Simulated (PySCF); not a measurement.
# H₄NSiTe radical: EPR parameters, part 2 of 2

PySCF 2.14.0. Atoms count from 0.

### Step 6. EPR parameters: PBE0/pcH-1 Te:dyall-v2z (PBE0; point nuclei), spin-free

Job settings and geometry (Å):

```
{"job": {"kind": "hepr", "xc": "PBE0", "basis": {"default": "pcH-1", "Te": "dyall-v2z"}, "rel": "sf", "nucleus": "point"}, "charge": 0, "multiplicity": 2}
N     -0.969040     1.265492    -0.283710
Si    -0.588233    -0.392154     0.068159
Te     1.580780    -0.702240    -1.177409
H     -0.465265     1.928155     0.318769
H     -1.569734    -1.302037    -0.578335
H     -0.387330    -0.766297     1.503167
H      2.434233    -0.059403     0.100136
```

With the program's defaults for keys left out, this is: PBE0/pcH-1 Te:dyall-v2z EPR parameters from three collinear SCF solutions, X2C without spin-orbit coupling, point nuclei, gas phase.

Log:

```text
spin-free SCF
coarse grid: 29448 points
cycle   1  E = -7140.5678592216  dE = -1.864e-01  |g| = 4.419e-01  |ddm| = 1.654e+00
cycle   2  E = -7138.7577082970  dE =  1.810e+00  |g| = 1.492e+00  |ddm| = 3.679e+00
cycle   3  E = -7140.6770747485  dE = -1.919e+00  |g| = 9.545e-02  |ddm| = 3.564e+00
cycle   4  E = -7140.6816490876  dE = -4.574e-03  |g| = 1.279e-01  |ddm| = 3.234e-01
cycle   5  E = -7140.6899834714  dE = -8.334e-03  |g| = 6.340e-02  |ddm| = 1.246e-01
cycle   6  E = -7140.6932973293  dE = -3.314e-03  |g| = 2.655e-02  |ddm| = 1.031e-01
cycle   7  E = -7140.6941770183  dE = -8.797e-04  |g| = 5.620e-03  |ddm| = 8.767e-02
cycle   8  E = -7140.6942234021  dE = -4.638e-05  |g| = 2.343e-03  |ddm| = 1.471e-02
cycle   9  E = -7140.6942429568  dE = -1.955e-05  |g| = 1.495e-03  |ddm| = 9.401e-03
cycle  10  E = -7140.6942528267  dE = -9.870e-06  |g| = 9.173e-04  |ddm| = 7.406e-03
final grid: 58456 points
cycle  11  E = -7140.6950253969  dE = -6.141e-06  |g| = 2.011e-03  |ddm| = 3.160e-03
cycle  12  E = -7140.6950262053  dE = -8.084e-07  |g| = 1.509e-03  |ddm| = 3.129e-03
cycle  13  E = -7140.6950272862  dE = -1.081e-06  |g| = 9.728e-04  |ddm| = 2.579e-03
cycle  14  E = -7140.6950281554  dE = -8.693e-07  |g| = 2.870e-04  |ddm| = 1.383e-03
cycle  15  E = -7140.6950286058  dE = -4.504e-07  |g| = 2.394e-04  |ddm| = 1.380e-03
cycle  16  E = -7140.6950289030  dE = -2.972e-07  |g| = 4.182e-05  |ddm| = 2.126e-03
cycle  17  E = -7140.6950289047  dE = -1.746e-09  |g| = 4.825e-06  |ddm| = 1.212e-04
converged SCF energy = -7140.6950289047
two-component SCF, magnetisation along principal axis 1
cycle   1  E = -7140.6950289038  dE = -7.141e+03  |FDS-SDF| = 6.823e-06
cycle   2  E = -7140.6950289039  dE = -1.273e-11  |FDS-SDF| = 6.372e-06
converged, E = -7140.6950289039
two-component SCF, magnetisation along principal axis 2
cycle   1  E = -7140.6950289039  dE = -7.141e+03  |FDS-SDF| = 6.823e-06
cycle   2  E = -7140.6950289039  dE = -3.638e-12  |FDS-SDF| = 6.372e-06
converged, E = -7140.6950289039
two-component SCF, magnetisation along principal axis 3
cycle   1  E = -7140.6950289038  dE = -7.141e+03  |FDS-SDF| = 6.823e-06
cycle   2  E = -7140.6950289038  dE =  1.819e-12  |FDS-SDF| = 6.372e-06
converged, E = -7140.6950289038

g tensor 2.00224 2.00236 2.00239   isotropic 2.00233

Hyperfine (MHz)
atom isotope      a_iso        A1        A2        A3
  0    14N       24.12     -14.83     -14.04     101.23
  1   29Si       51.62      47.16      49.06      58.64
  2  125Te       88.97    -402.70     313.84     355.77
  3     1H      -53.41    -100.23     -62.17       2.16
  4     1H        5.62       2.33       3.11      11.43
  5     1H       14.59      11.58      12.53      19.65
  6     1H       -9.22     -12.83      -8.97      -5.84

Field gradients (au) and densities at the nuclei (bohr^-3)
atom        Vxx        Vyy        Vzz        centre      nuclear mean
  0 N      0.1064     0.7495    -0.8559        205.695        205.695
  1 Si    -0.2098    -0.3533     0.5631       1579.587       1579.587
  2 Te     1.6146     5.9181    -7.5327     235896.307     235896.307
  3 H     -0.1682    -0.1990     0.3672          0.463          0.463
  4 H     -0.0689    -0.0706     0.1395          0.427          0.427
  5 H     -0.0661    -0.0674     0.1335          0.424          0.424
  6 H     -0.0631    -0.0824     0.1455          0.381          0.381
without picture change
  2 Te                          -8.1655                    600201.673
```

Wall time 45 s (1 thread of Intel Xeon Platinum 8375C at 2.90GHz, shared host); peak memory 0.84 GiB.

From this job:

```tsv
quantity	value
g(iso)	2.0023
```

### Step 7. EPR parameters: wB97X-D/ANO-RCC-VDZP (basis ANO-RCC-VDZP; wB97X-D), spin-free

Job settings and geometry (Å):

```
{"job": {"kind": "hepr", "xc": "wB97X-D", "basis": "ANO-RCC-VDZP", "rel": "sf"}, "charge": 0, "multiplicity": 2}
N     -0.969040     1.265492    -0.283710
Si    -0.588233    -0.392154     0.068159
Te     1.580780    -0.702240    -1.177409
H     -0.465265     1.928155     0.318769
H     -1.569734    -1.302037    -0.578335
H     -0.387330    -0.766297     1.503167
H      2.434233    -0.059403     0.100136
```

Method: wB97X-D/ANO-RCC-VDZP EPR parameters from three collinear SCF solutions, X2C without spin-orbit coupling, Gaussian nuclei, gas phase.

Log:

```text
spin-free SCF
coarse grid: 29448 points
cycle   1  E = -7134.2801970384  dE =  1.518e-01  |g| = 4.373e-01  |ddm| = 2.409e+00
cycle   2  E = -7131.5344654082  dE =  2.746e+00  |g| = 1.614e+00  |ddm| = 5.560e+00
cycle   3  E = -7134.4061850223  dE = -2.872e+00  |g| = 9.997e-02  |ddm| = 5.421e+00
cycle   4  E = -7134.4108432282  dE = -4.658e-03  |g| = 1.294e-01  |ddm| = 4.297e-01
cycle   5  E = -7134.4188625285  dE = -8.019e-03  |g| = 6.981e-02  |ddm| = 1.313e-01
cycle   6  E = -7134.4219223285  dE = -3.060e-03  |g| = 3.841e-02  |ddm| = 9.627e-02
cycle   7  E = -7134.4232125990  dE = -1.290e-03  |g| = 6.928e-03  |ddm| = 1.114e-01
cycle   8  E = -7134.4232479374  dE = -3.534e-05  |g| = 2.491e-03  |ddm| = 1.751e-02
cycle   9  E = -7134.4232539808  dE = -6.043e-06  |g| = 9.166e-04  |ddm| = 5.077e-03
final grid: 58456 points
cycle  10  E = -7134.4205530600  dE = -3.556e-06  |g| = 1.117e-03  |ddm| = 5.355e-03
cycle  11  E = -7134.4205534587  dE = -3.987e-07  |g| = 1.666e-03  |ddm| = 4.304e-03
cycle  12  E = -7134.4205552259  dE = -1.767e-06  |g| = 4.231e-04  |ddm| = 2.511e-03
cycle  13  E = -7134.4205557033  dE = -4.774e-07  |g| = 2.614e-04  |ddm| = 1.550e-03
cycle  14  E = -7134.4205562392  dE = -5.359e-07  |g| = 1.305e-04  |ddm| = 3.542e-03
cycle  15  E = -7134.4205562712  dE = -3.196e-08  |g| = 2.741e-05  |ddm| = 8.087e-04
cycle  16  E = -7134.4205562729  dE = -1.672e-09  |g| = 1.807e-05  |ddm| = 1.853e-04
converged SCF energy = -7134.4205562729
two-component SCF, magnetisation along principal axis 1
cycle   1  E = -7134.4205562728  dE = -7.134e+03  |FDS-SDF| = 2.556e-05
cycle   2  E = -7134.4205562728  dE = -2.728e-11  |FDS-SDF| = 3.074e-05
converged, E = -7134.4205562728
two-component SCF, magnetisation along principal axis 2
cycle   1  E = -7134.4205562728  dE = -7.134e+03  |FDS-SDF| = 2.556e-05
cycle   2  E = -7134.4205562729  dE = -2.547e-11  |FDS-SDF| = 3.074e-05
converged, E = -7134.4205562729
two-component SCF, magnetisation along principal axis 3
cycle   1  E = -7134.4205562730  dE = -7.134e+03  |FDS-SDF| = 2.556e-05
cycle   2  E = -7134.4205562730  dE = -3.820e-11  |FDS-SDF| = 3.074e-05
converged, E = -7134.4205562730

g tensor 2.00225 2.00236 2.00240   isotropic 2.00234

Hyperfine (MHz)
atom isotope      a_iso        A1        A2        A3
  0    14N       49.77      14.20      15.20     119.91
  1   29Si       48.57      45.46      47.00      53.24
  2  125Te       47.07    -448.29     281.96     307.56
  3     1H      -53.36     -99.87     -62.01       1.80
  4     1H        4.72       1.62       2.22      10.33
  5     1H       13.53      10.73      11.43      18.41
  6     1H       -8.82     -12.57      -8.59      -5.28

Field gradients (au) and densities at the nuclei (bohr^-3)
atom        Vxx        Vyy        Vzz        centre      nuclear mean
  0 N      0.0667     0.7322    -0.7989        218.767        218.764
  1 Si    -0.1743    -0.2750     0.4493       1873.762       1873.641
  2 Te     1.1906     4.6793    -5.8699     253047.539     244392.009
  3 H     -0.1791    -0.2134     0.3925          0.427          0.427
  4 H     -0.0788    -0.0803     0.1591          0.405          0.405
  5 H     -0.0745    -0.0784     0.1529          0.402          0.402
  6 H     -0.0708    -0.0903     0.1611          0.380          0.380
without picture change
  2 Te                          -6.3836                    539456.677
```

Wall time 36 s (1 thread of Intel Xeon Platinum 8375C at 2.90GHz, shared host); peak memory 0.69 GiB.

Key values:

```tsv
quantity	value
g(iso)	2.0023
```

### Step 8. Results

What follows sums up all 2 parts.

```
                                                                      quantity                                           value
                                                                   point group                                              C1
                                          rotational constants (main isotopes)                           14.21, 1.96, 1.80 GHz
           g(iso) (step 5, PBE0/pcH-1 Te:dyall-v2z (point nuclei), spin–orbit)                                          1.9939
           a(iso) (step 5, PBE0/pcH-1 Te:dyall-v2z (point nuclei), spin–orbit)  1H H3 -53.0, 29Si Si1 52.1, 125Te Te2 27.3 MHz
      g(iso) (step 6, PBE0/pcH-1 Te:dyall-v2z (PBE0; point nuclei), spin-free)                                          2.0023
      a(iso) (step 6, PBE0/pcH-1 Te:dyall-v2z (PBE0; point nuclei), spin-free)  125Te Te2 89.0, 1H H3 -53.4, 29Si Si1 51.6 MHz
g(iso) (step 7, wB97X-D/ANO-RCC-VDZP (basis ANO-RCC-VDZP; wB97X-D), spin-free)                                          2.0023
a(iso) (step 7, wB97X-D/ANO-RCC-VDZP (basis ANO-RCC-VDZP; wB97X-D), spin-free)     1H H3 -53.4, 14N N0 49.8, 29Si Si1 48.6 MHz
                                                                          runs              1 failed, 0 ended on unsound input
```

**Reading.** Over 6 steps the energy fell by 0.270 eV; of the close pairs, N0–Si1 changed most, 1.619 to 1.737 Å. Without spin-orbit coupling g stays near the free electron's, so those rows hold no g shift.
